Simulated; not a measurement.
# Alloy of GaAs and GaN (2 of 32 As sites exchanged), 64 atoms

Wanted: the relaxed alloy cell and its gap (PBEsol, HSE06 and r²SCAN).

Program: an electronic-structure code, PAW, plane waves. These are calculated values, not measurements.

## (1) The starting cell

64 atoms (32 Ga, 30 As, 2 N); a = 11.181 Å, b = 11.181 Å, c = 11.181 Å, α = 90.00°, β = 90.00°, γ = 90.00°. All atoms were shaken off their sites by about 0.02 Å along each axis.

Plan of the steps: (2) PBEsol cell relaxation at the single k point (¼, ¼, ¼), on 1 × NVIDIA GB300 Max-Q with 8 threads of Arm Neoverse-V2; (3) HSE06 single point at the Γ point alone, on 1 × NVIDIA GB300 Max-Q with 8 threads of Arm Neoverse-V2; (4) r²SCAN single point at the Γ point alone, on 1 × NVIDIA GB300 Max-Q with 8 threads of Arm Neoverse-V2.

## (2) PBEsol relaxation of the cell and the positions

Contents of in.yaml:

```yaml
crystal:
  lattice:
    - [11.180575, 0.000000, 0.000000]
    - [0.000000, 11.180575, 0.000000]
    - [0.000000, 0.000000, 11.180575]
  atoms:
    - { symbol: Ga, position: [0.999298, 0.997791, 0.997118] }
    - { symbol: Ga, position: [0.002935, 0.000571, 0.499665] }
    - { symbol: Ga, position: [0.998731, 0.497321, 0.999394] }
    - { symbol: Ga, position: [0.999348, 0.499408, 0.499026] }
    - { symbol: Ga, position: [0.498453, 0.999387, 0.999080] }
    - { symbol: Ga, position: [0.502246, 0.001589, 0.500491] }
    - { symbol: Ga, position: [0.502128, 0.497739, 0.997764] }
    - { symbol: Ga, position: [0.502189, 0.500633, 0.500460] }
    - { symbol: Ga, position: [0.251283, 0.249393, 0.997825] }
    - { symbol: Ga, position: [0.247994, 0.249938, 0.501187] }
    - { symbol: Ga, position: [0.252505, 0.752012, 0.998905] }
    - { symbol: Ga, position: [0.248159, 0.747359, 0.502716] }
    - { symbol: Ga, position: [0.747557, 0.250021, 0.000102] }
    - { symbol: Ga, position: [0.748033, 0.246658, 0.497352] }
    - { symbol: Ga, position: [0.751591, 0.751152, 0.999292] }
    - { symbol: Ga, position: [0.747291, 0.749081, 0.499144] }
    - { symbol: Ga, position: [0.251518, 0.001239, 0.248847] }
    - { symbol: Ga, position: [0.247902, 0.999369, 0.746643] }
    - { symbol: Ga, position: [0.244863, 0.501000, 0.251314] }
    - { symbol: Ga, position: [0.249371, 0.500854, 0.750213] }
    - { symbol: Ga, position: [0.751198, 0.002067, 0.246125] }
    - { symbol: Ga, position: [0.751001, 0.000070, 0.750724] }
    - { symbol: Ga, position: [0.750637, 0.498689, 0.249978] }
    - { symbol: Ga, position: [0.749824, 0.503539, 0.747466] }
    - { symbol: Ga, position: [0.000444, 0.250801, 0.247353] }
    - { symbol: Ga, position: [0.000320, 0.247351, 0.751300] }
    - { symbol: Ga, position: [0.997438, 0.749983, 0.248170] }
    - { symbol: Ga, position: [0.999138, 0.750491, 0.753946] }
    - { symbol: Ga, position: [0.499114, 0.249577, 0.250699] }
    - { symbol: Ga, position: [0.499406, 0.250348, 0.748614] }
    - { symbol: Ga, position: [0.501894, 0.752678, 0.250929] }
    - { symbol: Ga, position: [0.501692, 0.753040, 0.750929] }
    - { symbol: As, position: [0.123422, 0.123875, 0.125127] }
    - { symbol: As, position: [0.125046, 0.127042, 0.626175] }
    - { symbol: As, position: [0.121895, 0.624692, 0.126961] }
    - { symbol: As, position: [0.122980, 0.627701, 0.621833] }
    - { symbol: As, position: [0.620923, 0.122550, 0.122506] }
    - { symbol: As, position: [0.625907, 0.121672, 0.622934] }
    - { symbol: As, position: [0.625649, 0.626094, 0.123190] }
    - { symbol: As, position: [0.626670, 0.626938, 0.624379] }
    - { symbol: As, position: [0.372098, 0.375172, 0.123888] }
    - { symbol: As, position: [0.371178, 0.375278, 0.625683] }
    - { symbol: As, position: [0.375330, 0.875763, 0.126969] }
    - { symbol: As, position: [0.373273, 0.875068, 0.624161] }
    - { symbol: As, position: [0.876617, 0.374350, 0.125776] }
    - { symbol: As, position: [0.873398, 0.375030, 0.624392] }
    - { symbol: As, position: [0.874766, 0.875885, 0.127520] }
    - { symbol: As, position: [0.874820, 0.875042, 0.623649] }
    - { symbol: As, position: [0.373968, 0.123494, 0.374367] }
    - { symbol: As, position: [0.373325, 0.625079, 0.373728] }
    - { symbol: As, position: [0.377882, 0.623067, 0.874048] }
    - { symbol: As, position: [0.875819, 0.123930, 0.375878] }
    - { symbol: As, position: [0.875982, 0.123853, 0.873106] }
    - { symbol: As, position: [0.875738, 0.626236, 0.378285] }
    - { symbol: As, position: [0.871934, 0.625907, 0.875462] }
    - { symbol: As, position: [0.125085, 0.373866, 0.376163] }
    - { symbol: As, position: [0.123976, 0.873055, 0.377516] }
    - { symbol: As, position: [0.122485, 0.875305, 0.873356] }
    - { symbol: As, position: [0.625258, 0.375770, 0.377985] }
    - { symbol: As, position: [0.623401, 0.376598, 0.876387] }
    - { symbol: As, position: [0.622915, 0.875303, 0.377413] }
    - { symbol: As, position: [0.628472, 0.877262, 0.873367] }
    - { symbol: N, position: [0.371862, 0.122868, 0.876351] }
    - { symbol: N, position: [0.121802, 0.373763, 0.875494] }
  symmetry: { detect: false }
kpoints:
  mp_grid: { grid: [1, 1, 1], shift: [0.25, 0.25, 0.25] }
hamiltonian:
  xc: pbesol
scf:
  occupations: { method: fermi_dirac, width: 0.01 }
relax:
  f_tol: 0.03
  max_steps: 80
  escape_saddle: false
  adjacent_minimum: "off"
  cell: { fix: [shape] }
output:
  forces: true
  eigenvalues: true
  populations: true
```

On the command line:

```bash
$ dft run in.yaml --threads 8 --pin off --max-ram 76000MiB --runs-dir r --events-out ev --progress --plain --backend cuda --devices 0,
```

Further steps of the session: Single point with HSE06; r²SCAN on the same atoms.

**Question.** What will these runs give? Wanted: for each run, top filled to lowest empty.

The runs gave:

| level | time | k points | top filled to lowest empty (eV) |
| --- | --- | --- | --- |
| PBEsol, relaxation | 13 s (GPU) | (¼, ¼, ¼) | 0.86 |
| HSE06 | 55 s (GPU) | Γ | 0.77 |
| r²SCAN | 6.2 s (GPU) | Γ | 0.31 |

```
     quantity                                                                         value
   relaxation                                              7 recorded steps, 4.32 eV gained
largest shift                                                 0.44 Å (Ga3 and others alike)
 relaxed cell  a = 11.169 Å, b = 11.169 Å, c = 11.169 Å, α = 90.00°, β = 90.00°, γ = 90.00°
   mean bonds                                                     As–Ga 2.446, Ga–N 2.068 Å
```

The relaxation lowers the energy by 4.32 eV; the largest shift is 0.44 Å (Ga3 and others alike), while the volume changes by -0.3 %. The mean lengths of the listed bonds run from Ga–N 2.07 Å to As–Ga 2.45 Å. At the same k points, r²SCAN gives a spacing 0.46 eV smaller than the 0.77 eV of HSE06. The relaxation ran on other k points, so part of any difference from the later rows can come from the mesh. The price of HSE06 is about 8.9 times the time of r²SCAN here. Spin–orbit coupling is left out, which matters for the band edges of the heavier elements here. With one k point the spacing samples only the states that fold onto it, so it can exceed the gap over the zone.
